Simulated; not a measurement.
# CH₄AlClF₂: a reaction over two bond lengths

A grid of calculations on the system CH₃AlF₂ + ClH, to see where the energy is lowest and how it rises around there.

Method: RKS B3LYP-D4/def2-SVP; program: unnamed code.

## Step 1: Reference run: CH₄AlClF₂, relaxed

File input.yaml:

```yaml
crystal:
  periodic: [false, false, false]
  atoms:
    - { symbol: Al, position_ang: [-1.224862, 0.104976, 0.137807] }
    - { symbol: C, position_ang: [0.979558, -0.463164, -0.119949] }
    - { symbol: F, position_ang: [-2.025132, -0.399793, -1.230071] }
    - { symbol: F, position_ang: [-1.721303, -0.284946, 1.677268] }
    - { symbol: H, position_ang: [0.531131, 0.856336, -0.111392] }
    - { symbol: Cl, position_ang: [-0.17081, 2.472272, -0.061466] }
    - { symbol: H, position_ang: [0.546662, -1.314806, 0.46053] }
    - { symbol: H, position_ang: [1.914759, -0.202907, 0.41123] }
    - { symbol: H, position_ang: [1.169997, -0.767768, -1.164058] }
basis:
  gaussian: { orbitals: def2-SVP }
hamiltonian:
  xc: { name: B3LYP }
  dispersion: d4
output:
  forces: true
relax:
  f_tol: 0.02
  max_steps: 120
  constraints:
    - { distance: [0, 5] }
    - { distance: [1, 4] }
    - { distance: [0, 1] }
    - { distance: [4, 5] }
  escape_saddle: false
```

Started as:

```sh
$ dft run input.yaml --threads 1 --pin off --max-ram 2560MiB --backend cpu --events-out ev --progress --plain --runs-dir out
```

Log, shortened:

```text
Warning: RAYON_NUM_THREADS=1 ignored (pool sized by the plan → 1); use --threads N
[...]
Functional definition: B3LYP
[...]
992 factors; integrals over basis functions are off by at most 3.7e-4 eV
[...]
mean field -25649.64316367 eV, -942.6070003122 hartree, gradient 4.1e-5 eV, S^2 0.000000; 0 other end points of the search recorded, 0 dependent functions left out
[...]
reference -25649.64342069 eV, -942.6070097575 hartree; 29, 29 occupied and 69, 69 virtual orbitals, 992 factors
relax step   1: F+E_penalty+E_count = -25649.91635642 eV  Δ(F+E_penalty+E_count) = +0.000e0 eV  max|allowed force component| = 3.926e-1 eV/Å  Δτ_max = 0.0000 Å  (26 SCF iters, accepted)
[...]
relax step   4: F+E_penalty+E_count = -25649.92333577 eV  Δ(F+E_penalty+E_count) = +1.717e-3 eV  max|allowed force component| = 1.366e-1 eV/Å  Δτ_max = 0.0383 Å  (29 SCF iters, rejected (line search))
[...]
relax step   5: F+E_penalty+E_count = -25649.92603082 eV  Δ(F+E_penalty+E_count) = -9.780e-4 eV  max|allowed force component| = 9.250e-3 eV/Å  Δτ_max = 0.0192 Å  (29 SCF iters, accepted)
  distance Al 0 - Cl 5 held at 2.599005 Å   reaction = +2.2377e0 eV/Å
  distance C 1 - H 4 held at 1.393643 Å   reaction = +1.3809e0 eV/Å
  distance Al 0 - C 1 held at 2.291002 Å   reaction = +7.7747e-1 eV/Å
  distance H 4 - Cl 5 held at 1.762516 Å   reaction = -8.4641e-1 eV/Å
992 factors; integrals over basis functions are off by at most 3.6e-4 eV
mean field -25649.65188264 eV, -942.6073207285 hartree, gradient 8.5e-6 eV, S^2 0.000000; 1 other end points of the search recorded, 0 dependent functions left out
[...]
reference -25649.65213959 eV, -942.6073301714 hartree; 29, 29 occupied and 69, 69 virtual orbitals, 992 factors
Total energy: -25649.92628778 eV, -942.6174049313 hartree
Atom 0 at    -1.222657     0.102282     0.143135 Å, force     1.645487     1.856703    -0.273426 eV/Å
Atom 1 at     0.981797    -0.463247    -0.120013 Å, force    -1.211259     1.497461     0.097052 eV/Å
Atom 2 at    -2.015286    -0.406479    -1.211178 Å, force     0.003756    -0.005126    -0.001363 eV/Å
Atom 3 at    -1.706737    -0.272821     1.675417 Å, force     0.003847    -0.003997     0.002413 eV/Å
Atom 4 at     0.520952     0.851985    -0.114883 Å, force     0.787112    -2.077144    -0.026451 eV/Å
Atom 5 at    -0.174548     2.470888    -0.071346 Å, force    -1.234346    -1.256033     0.203801 eV/Å
Atom 6 at     0.529047    -1.315412     0.428510 Å, force     0.000578    -0.008324     0.000446 eV/Å
Atom 7 at     1.901075    -0.218208     0.429087 Å, force     0.002873    -0.001562     0.004871 eV/Å
Atom 8 at     1.186357    -0.748787    -1.158830 Å, force     0.001950    -0.001979    -0.007344 eV/Å
Dipole moment:     0.454014    -0.479996    -0.017061 e Å
```

Wall time 28 s (1 thread of Arm Neoverse V1, shared host); peak memory 0.21 GiB.

The steps of the relaxation: (the energy doesn't fall at every step)

| step | energy from step 1 (eV) | largest force component (eV/Å) |
| --- | --- | --- |
| 1 | 0.0000 | 0.3926 |
| 2 | -0.0073 | 0.2186 |
| 3 | -0.0087 | 0.0489 |
| 4 | -0.0070 | 0.1366 |
| 5 | -0.0097 | 0.0092 |

Distances of close pairs at the start and the end, largest changes first:

| bond | before (Å) | after (Å) | change (Å) |
| --- | --- | --- | --- |
| Al1–F4 | 1.664 | 1.650 | -0.014 |
| Al1–F3 | 1.663 | 1.650 | -0.014 |
| Al1–H5 | 1.926 | 1.915 | -0.011 |
| C2–H8 | 1.107 | 1.098 | -0.008 |
| C2–H7 | 1.118 | 1.110 | -0.008 |
| C2–H9 | 1.104 | 1.097 | -0.008 |
| Al1–C2 | 2.291 | 2.291 | +0.000 |
| Al1–Cl6 | 2.599 | 2.599 | +0.000 |

## Step 2: Setting up the map

- distance Al1–Cl6 (bond that forms): 8 values from 2.007 to 3.507 Å
- distance Al1–C2 (bond that breaks): 8 values from 1.773 to 3.273 Å

Relaxed at each point: all other coordinates. Energies count from a guessed transition structure relaxed with its forming and breaking bonds held. Points are written as (first, second).

Of the runs on the grid, 3 are shown in the steps below; the others differ only in the two coordinates.

## Step 3: Point (2.139 Å, 1.905 Å)

File input.yaml:

```yaml
crystal:
  periodic: [false, false, false]
  atoms:
    - { symbol: Al, position_ang: [-0.903413, 0.285904, 0.011046] }
    - { symbol: C, position_ang: [0.88861, -0.359971, -0.011796] }
    - { symbol: F, position_ang: [-1.55959, -0.350915, -1.387646] }
    - { symbol: F, position_ang: [-1.534536, -0.376364, 1.409469] }
    - { symbol: H, position_ang: [1.019841, 0.709499, -0.024959] }
    - { symbol: Cl, position_ang: [-0.871459, 2.42458, 0.030224] }
    - { symbol: H, position_ang: [0.526553, -0.807728, 0.927175] }
    - { symbol: H, position_ang: [1.93398, -0.698349, -0.022895] }
    - { symbol: H, position_ang: [0.500013, -0.826458, -0.930719] }
basis:
  gaussian: { orbitals: def2-SVP }
hamiltonian:
  xc: { name: B3LYP }
  dispersion: d4
output:
  forces: true
relax:
  f_tol: 0.02
  max_steps: 50
  escape_saddle: false
  constraints: [{ distance: [0, 5] }, { distance: [0, 1] }]
scf:
  lower_state_search: "off"
```

Started as:

```sh
$ dft run input.yaml --threads 1 --pin off --max-ram 2560MiB --backend cpu --events-out ev --progress --plain --runs-dir out
```

Log:

```text
Warning: RAYON_NUM_THREADS=1 ignored (pool sized by the plan → 1); use --threads N
The last accepted step is kept in <dir> (removed where the run ends without a failure and the disk answers)
Engine: dft, aarch64-unknown-linux-gnu
[... 1 set-up line as earlier in the session ...]
  parameter a0 = 0.2
  parameter ax = 0.72
  parameter ac = 0.81
  exchange = (1 - a0 - ax)*slater_x + ax*b88_x + a0*exact_x
  correlation = (1 - ac)*vwn_rpa_c + ac*lyp_c
these checks for a lower state are left out or cut short: stability, starts, cluster_reference, orbital_swaps, neighbouring_geometries, increment
995 factors; integrals over basis functions are off by at most 5.0e-4 eV
mean field evaluation 1: about -25643.9687 eV, gradient 6.1e1 eV
mean field evaluation 2: about -25638.6885 eV, gradient 8.6e1 eV
mean field evaluation 4: about -25650.7452 eV, gradient 1.4e0 eV
mean field evaluation 8: about -25650.7621 eV, gradient 2.4e-2 eV
mean field evaluation 16: about -25650.7621 eV, gradient 6.7e-6 eV
mean field -25650.76206888 eV, -942.6481193204 hartree, gradient 6.7e-6 eV, S^2 0.000000; 0 other end points of the search recorded, 0 dependent functions left out
the calculation of the forces begins
reference -25650.76231539 eV, -942.6481283794 hartree; 29, 29 occupied and 69, 69 virtual orbitals, 995 factors
relax step   1: F+E_penalty+E_count = -25651.05395291 eV  Δ(F+E_penalty+E_count) = +0.000e0 eV  max|allowed force component| = 9.840e-1 eV/Å  Δτ_max = 0.0000 Å  (13 SCF iters, accepted)
  distance Al 0 - Cl 5 held at 2.139001 Å   reaction = +2.2943e-1 eV/Å
  distance Al 0 - C 1 held at 1.904999 Å   reaction = -4.1713e0 eV/Å
these checks for a lower state are left out or cut short: stability, starts, cluster_reference, orbital_swaps, neighbouring_geometries, increment
995 factors; integrals over basis functions are off by at most 5.5e-4 eV
mean field -25650.78997477 eV, -942.6491448428 hartree, gradient 1.6e-6 eV, S^2 0.000000; 0 other end points of the search recorded, 0 dependent functions left out
the calculation of the forces begins
reference -25650.79022123 eV, -942.6491539003 hartree; 29, 29 occupied and 69, 69 virtual orbitals, 995 factors
relax step   2: F+E_penalty+E_count = -25651.08280021 eV  Δ(F+E_penalty+E_count) = -2.885e-2 eV  max|allowed force component| = 3.894e-1 eV/Å  Δτ_max = 0.0638 Å  (18 SCF iters, accepted)
  distance Al 0 - Cl 5 held at 2.139001 Å   reaction = +1.5317e-1 eV/Å
  distance Al 0 - C 1 held at 1.904999 Å   reaction = -3.9864e0 eV/Å
these checks for a lower state are left out or cut short: stability, starts, cluster_reference, orbital_swaps, neighbouring_geometries, increment
995 factors; integrals over basis functions are off by at most 5.4e-4 eV
mean field -25650.79438748 eV, -942.6493070069 hartree, gradient 1.8e-6 eV, S^2 0.000000; 0 other end points of the search recorded, 0 dependent functions left out
the calculation of the forces begins
reference -25650.79463387 eV, -942.6493160616 hartree; 29, 29 occupied and 69, 69 virtual orbitals, 995 factors
relax step   3: F+E_penalty+E_count = -25651.08700114 eV  Δ(F+E_penalty+E_count) = -4.201e-3 eV  max|allowed force component| = 1.095e-1 eV/Å  Δτ_max = 0.0107 Å  (19 SCF iters, accepted)
  distance Al 0 - Cl 5 held at 2.139001 Å   reaction = +1.5954e-1 eV/Å
  distance Al 0 - C 1 held at 1.904999 Å   reaction = -3.9580e0 eV/Å
these checks for a lower state are left out or cut short: stability, starts, cluster_reference, orbital_swaps, neighbouring_geometries, increment
995 factors; integrals over basis functions are off by at most 5.4e-4 eV
mean field evaluation 32: about -25650.7838 eV, gradient 1.1e-3 eV
mean field -25650.79540565 eV, -942.6493444241 hartree, gradient 1.9e-6 eV, S^2 0.000000; 0 other end points of the search recorded, 0 dependent functions left out
the calculation of the forces begins
reference -25650.79565194 eV, -942.6493534751 hartree; 29, 29 occupied and 69, 69 virtual orbitals, 995 factors
relax step   4: F+E_penalty+E_count = -25651.08797176 eV  Δ(F+E_penalty+E_count) = -9.706e-4 eV  max|allowed force component| = 1.196e-2 eV/Å  Δτ_max = 0.0100 Å  (19 SCF iters, accepted)
  distance Al 0 - Cl 5 held at 2.139001 Å   reaction = +1.8154e-1 eV/Å
  distance Al 0 - C 1 held at 1.904999 Å   reaction = -3.9096e0 eV/Å
Total energy: -25651.08821805 eV, -942.6601050814 hartree
Atom 0 at    -0.909414     0.279765     0.010900 Å, force    -3.672615     1.512519     0.046756 eV/Å
Atom 1 at     0.883698    -0.363101    -0.011361 Å, force     3.674694    -1.323714    -0.044621 eV/Å
Atom 2 at    -1.530268    -0.378729    -1.402375 Å, force    -0.000245    -0.008318    -0.009413 eV/Å
Atom 3 at    -1.503111    -0.400098     1.425784 Å, force     0.000201    -0.007744     0.009625 eV/Å
Atom 4 at     1.000789     0.735452    -0.019285 Å, force     0.008687     0.005115     0.000098 eV/Å
Atom 5 at    -0.827394     2.417136     0.026386 Å, force    -0.011731    -0.169444    -0.001459 eV/Å
Atom 6 at     0.491368    -0.788946     0.926478 Å, force    -0.001395    -0.003368     0.003846 eV/Å
Atom 7 at     1.928606    -0.701988    -0.023444 Å, force     0.003727    -0.003130    -0.000481 eV/Å
Atom 8 at     0.465725    -0.799294    -0.933184 Å, force    -0.001322    -0.001916    -0.004350 eV/Å
Dipole moment:     1.111698    -0.406930    -0.013739 e Å
Checks for a lower state left out: stability, starts, cluster_reference, orbital_swaps, neighbouring_geometries, increment
```

Run time: 15 s. Hardware: 1 thread of Arm Neoverse V1, shared host; peak memory 0.18 GiB.

The steps of the relaxation:

| step | energy from step 1 (eV) | largest force component (eV/Å) |
| --- | --- | --- |
| 1 | 0.0000 | 0.9840 |
| 2 | -0.0288 | 0.3894 |
| 3 | -0.0330 | 0.1095 |
| 4 | -0.0340 | 0.0120 |

Close pairs (by a distance rule), those that changed most:

| bond | before (Å) | after (Å) | change (Å) |
| --- | --- | --- | --- |
| C2–H5 | 1.078 | 1.105 | +0.027 |
| Al1–F4 | 1.671 | 1.678 | +0.007 |
| Al1–F3 | 1.671 | 1.678 | +0.007 |
| Al1–H5 | 1.970 | 1.964 | -0.006 |
| C2–H9 | 1.101 | 1.102 | +0.001 |
| C2–H7 | 1.101 | 1.102 | +0.001 |
| C2–H8 | 1.099 | 1.099 | -0.000 |
| Al1–Cl6 | 2.139 | 2.139 | -0.000 |

That is −27 kcal/mol from the zero.

## Step 4: The run at (2.139 Å, 2.086 Å)

File input.yaml:

```yaml
crystal:
  periodic: [false, false, false]
  atoms:
    - { symbol: Al, position_ang: [-0.994811, 0.361714, 0.088142] }
    - { symbol: C, position_ang: [0.931986, -0.416445, -0.094388] }
    - { symbol: F, position_ang: [-1.611178, -0.299835, -1.305006] }
    - { symbol: F, position_ang: [-1.545441, -0.311003, 1.51009] }
    - { symbol: H, position_ang: [0.910997, 0.63445, -0.23518] }
    - { symbol: Cl, position_ang: [-0.882181, 2.497568, 0.115771] }
    - { symbol: H, position_ang: [0.388491, -0.901851, 0.735514] }
    - { symbol: H, position_ang: [1.975024, -0.582156, 0.211419] }
    - { symbol: H, position_ang: [0.827113, -0.982243, -1.026462] }
basis:
  gaussian: { orbitals: def2-SVP }
hamiltonian:
  xc: { name: B3LYP }
  dispersion: d4
output:
  forces: true
relax:
  f_tol: 0.02
  max_steps: 50
  escape_saddle: false
  constraints: [{ distance: [0, 5] }, { distance: [0, 1] }]
scf:
  lower_state_search: "off"
```

Started as:

```sh
$ dft run input.yaml --threads 1 --pin off --max-ram 2560MiB --backend cpu --events-out ev --progress --plain --runs-dir out
```

Log:

```text
Warning: RAYON_NUM_THREADS=1 ignored (pool sized by the plan → 1); use --threads N
[... 8 set-up lines as earlier in the session ...]
these checks for a lower state are left out or cut short: stability, starts, cluster_reference, orbital_swaps, neighbouring_geometries, increment
995 factors; integrals over basis functions are off by at most 3.5e-4 eV
mean field evaluation 1: about -25644.3782 eV, gradient 6.1e1 eV
mean field evaluation 2: about -25638.4262 eV, gradient 8.8e1 eV
mean field evaluation 4: about -25651.1685 eV, gradient 1.5e0 eV
mean field evaluation 8: about -25651.1875 eV, gradient 2.8e-2 eV
mean field evaluation 16: about -25651.1875 eV, gradient 7.6e-6 eV
mean field -25651.18754697 eV, -942.6637553517 hartree, gradient 7.6e-6 eV, S^2 0.000000; 0 other end points of the search recorded, 0 dependent functions left out
the calculation of the forces begins
reference -25651.18779618 eV, -942.6637645099 hartree; 29, 29 occupied and 69, 69 virtual orbitals, 995 factors
relax step   1: F+E_penalty+E_count = -25651.47274147 eV  Δ(F+E_penalty+E_count) = +0.000e0 eV  max|allowed force component| = 1.748e0 eV/Å  Δτ_max = 0.0000 Å  (13 SCF iters, accepted)
  distance Al 0 - Cl 5 held at 2.139000 Å   reaction = +3.4525e-1 eV/Å
  distance Al 0 - C 1 held at 2.086000 Å   reaction = -2.5155e0 eV/Å
these checks for a lower state are left out or cut short: stability, starts, cluster_reference, orbital_swaps, neighbouring_geometries, increment
995 factors; integrals over basis functions are off by at most 4.1e-4 eV
mean field -25651.24996740 eV, -942.6660492604 hartree, gradient 2.4e-6 eV, S^2 0.000000; 0 other end points of the search recorded, 0 dependent functions left out
the calculation of the forces begins
reference -25651.25021551 eV, -942.6660583781 hartree; 29, 29 occupied and 69, 69 virtual orbitals, 995 factors
relax step   2: F+E_penalty+E_count = -25651.53708659 eV  Δ(F+E_penalty+E_count) = -6.435e-2 eV  max|allowed force component| = 7.017e-1 eV/Å  Δτ_max = 0.0912 Å  (17 SCF iters, accepted)
  distance Al 0 - Cl 5 held at 2.139000 Å   reaction = +2.8326e-1 eV/Å
  distance Al 0 - C 1 held at 2.086000 Å   reaction = -2.0277e0 eV/Å
these checks for a lower state are left out or cut short: stability, starts, cluster_reference, orbital_swaps, neighbouring_geometries, increment
995 factors; integrals over basis functions are off by at most 4.1e-4 eV
mean field -25651.26495644 eV, -942.6666000975 hartree, gradient 1.8e-6 eV, S^2 0.000000; 0 other end points of the search recorded, 0 dependent functions left out
the calculation of the forces begins
reference -25651.26520481 eV, -942.6666092249 hartree; 29, 29 occupied and 69, 69 virtual orbitals, 995 factors
relax step   3: F+E_penalty+E_count = -25651.55177732 eV  Δ(F+E_penalty+E_count) = -1.469e-2 eV  max|allowed force component| = 1.934e-1 eV/Å  Δτ_max = 0.0314 Å  (18 SCF iters, accepted)
  distance Al 0 - Cl 5 held at 2.139000 Å   reaction = +3.0529e-1 eV/Å
  distance Al 0 - C 1 held at 2.086000 Å   reaction = -1.9352e0 eV/Å
these checks for a lower state are left out or cut short: stability, starts, cluster_reference, orbital_swaps, neighbouring_geometries, increment
995 factors; integrals over basis functions are off by at most 4.8e-4 eV
mean field evaluation 32: about -25651.2618 eV, gradient 2.0e-1 eV
mean field -25651.27565907 eV, -942.6669934118 hartree, gradient 1.9e-6 eV, S^2 0.000000; 0 other end points of the search recorded, 0 dependent functions left out
the calculation of the forces begins
reference -25651.27590679 eV, -942.6670025152 hartree; 29, 29 occupied and 69, 69 virtual orbitals, 995 factors
relax step   4: F+E_penalty+E_count = -25651.56362415 eV  Δ(F+E_penalty+E_count) = -1.185e-2 eV  max|allowed force component| = 1.563e-1 eV/Å  Δτ_max = 0.2000 Å  (17 SCF iters, accepted)
  distance Al 0 - Cl 5 held at 2.139000 Å   reaction = +4.2020e-1 eV/Å
  distance Al 0 - C 1 held at 2.086000 Å   reaction = -1.6743e0 eV/Å
these checks for a lower state are left out or cut short: stability, starts, cluster_reference, orbital_swaps, neighbouring_geometries, increment
995 factors; integrals over basis functions are off by at most 4.8e-4 eV
mean field -25651.28217401 eV, -942.6672328313 hartree, gradient 2.2e-6 eV, S^2 0.000000; 0 other end points of the search recorded, 0 dependent functions left out
the calculation of the forces begins
reference -25651.28242136 eV, -942.6672419212 hartree; 29, 29 occupied and 69, 69 virtual orbitals, 995 factors
relax step   5: F+E_penalty+E_count = -25651.56916244 eV  Δ(F+E_penalty+E_count) = -5.538e-3 eV  max|allowed force component| = 2.241e-1 eV/Å  Δτ_max = 0.1054 Å  (18 SCF iters, accepted)
  distance Al 0 - Cl 5 held at 2.139000 Å   reaction = +2.9564e-1 eV/Å
  distance Al 0 - C 1 held at 2.086000 Å   reaction = -1.7059e0 eV/Å
these checks for a lower state are left out or cut short: stability, starts, cluster_reference, orbital_swaps, neighbouring_geometries, increment
995 factors; integrals over basis functions are off by at most 5.0e-4 eV
mean field -25651.28447670 eV, -942.6673174536 hartree, gradient 1.8e-6 eV, S^2 0.000000; 0 other end points of the search recorded, 0 dependent functions left out
the calculation of the forces begins
reference -25651.28472414 eV, -942.6673265468 hartree; 29, 29 occupied and 69, 69 virtual orbitals, 995 factors
relax step   6: F+E_penalty+E_count = -25651.57170424 eV  Δ(F+E_penalty+E_count) = -2.542e-3 eV  max|allowed force component| = 4.907e-2 eV/Å  Δτ_max = 0.0262 Å  (19 SCF iters, accepted)
  distance Al 0 - Cl 5 held at 2.139000 Å   reaction = +3.8192e-1 eV/Å
  distance Al 0 - C 1 held at 2.086000 Å   reaction = -1.7018e0 eV/Å
these checks for a lower state are left out or cut short: stability, starts, cluster_reference, orbital_swaps, neighbouring_geometries, increment
995 factors; integrals over basis functions are off by at most 5.1e-4 eV
mean field -25651.28483400 eV, -942.6673305841 hartree, gradient 1.7e-6 eV, S^2 0.000000; 0 other end points of the search recorded, 0 dependent functions left out
the calculation of the forces begins
reference -25651.28508148 eV, -942.6673396787 hartree; 29, 29 occupied and 69, 69 virtual orbitals, 995 factors
relax step   7: F+E_penalty+E_count = -25651.57195778 eV  Δ(F+E_penalty+E_count) = -2.535e-4 eV  max|allowed force component| = 5.868e-3 eV/Å  Δτ_max = 0.0165 Å  (19 SCF iters, accepted)
  distance Al 0 - Cl 5 held at 2.139000 Å   reaction = +3.8551e-1 eV/Å
  distance Al 0 - C 1 held at 2.086000 Å   reaction = -1.7001e0 eV/Å
Total energy: -25651.57220526 eV, -942.6778912832 hartree
Atom 0 at    -1.013794     0.321254     0.012377 Å, force    -1.569364     0.968276     0.020274 eV/Å
Atom 1 at     0.946128    -0.392529    -0.012410 Å, force     1.596529    -0.587598    -0.019812 eV/Å
Atom 2 at    -1.568211    -0.360941    -1.408776 Å, force     0.001966    -0.002337    -0.001467 eV/Å
Atom 3 at    -1.542790    -0.386789     1.430594 Å, force     0.002011    -0.001046     0.004300 eV/Å
Atom 4 at     1.019841     0.709499    -0.024959 Å, force    -0.002706     0.003076     0.000726 eV/Å
Atom 5 at    -0.869708     2.455319     0.030488 Å, force    -0.025713    -0.382596    -0.003468 eV/Å
Atom 6 at     0.529623    -0.804672     0.920276 Å, force    -0.001246    -0.000938    -0.001094 eV/Å
Atom 7 at     1.995712    -0.717598    -0.023550 Å, force     0.000365     0.000123     0.000594 eV/Å
Atom 8 at     0.503200    -0.823343    -0.924140 Å, force    -0.001842     0.003040    -0.000055 eV/Å
Dipole moment:     0.952317    -0.339222    -0.011539 e Å
Checks for a lower state left out: stability, starts, cluster_reference, orbital_swaps, neighbouring_geometries, increment
```

Run time: 25 s. Hardware: 1 thread of Arm Neoverse V1, shared host; peak memory 0.18 GiB.

Along the way:

| step | energy from step 1 (eV) | largest force component (eV/Å) |
| --- | --- | --- |
| 1 | 0.0000 | 1.7482 |
| 2 | -0.0643 | 0.7017 |
| 3 | -0.0790 | 0.1934 |
| 4 | -0.0909 | 0.1563 |
| 5 | -0.0964 | 0.2241 |
| 6 | -0.0990 | 0.0491 |
| 7 | -0.0992 | 0.0059 |

Distances of close pairs at the start and the end, largest changes first:

| bond | before (Å) | after (Å) | change (Å) |
| --- | --- | --- | --- |
| Al1–H5 | 1.952 | 2.071 | +0.119 |
| C2–H5 | 1.060 | 1.105 | +0.044 |
| Al1–F3 | 1.661 | 1.671 | +0.010 |
| C2–H9 | 1.095 | 1.101 | +0.006 |
| Al1–F4 | 1.667 | 1.671 | +0.004 |
| C2–H7 | 1.104 | 1.101 | -0.003 |
| C2–H8 | 1.100 | 1.099 | -0.001 |
| Al1–C2 | 2.086 | 2.086 | -0.000 |

That is −38 kcal/mol from the zero.

[end of part 1 of 2]
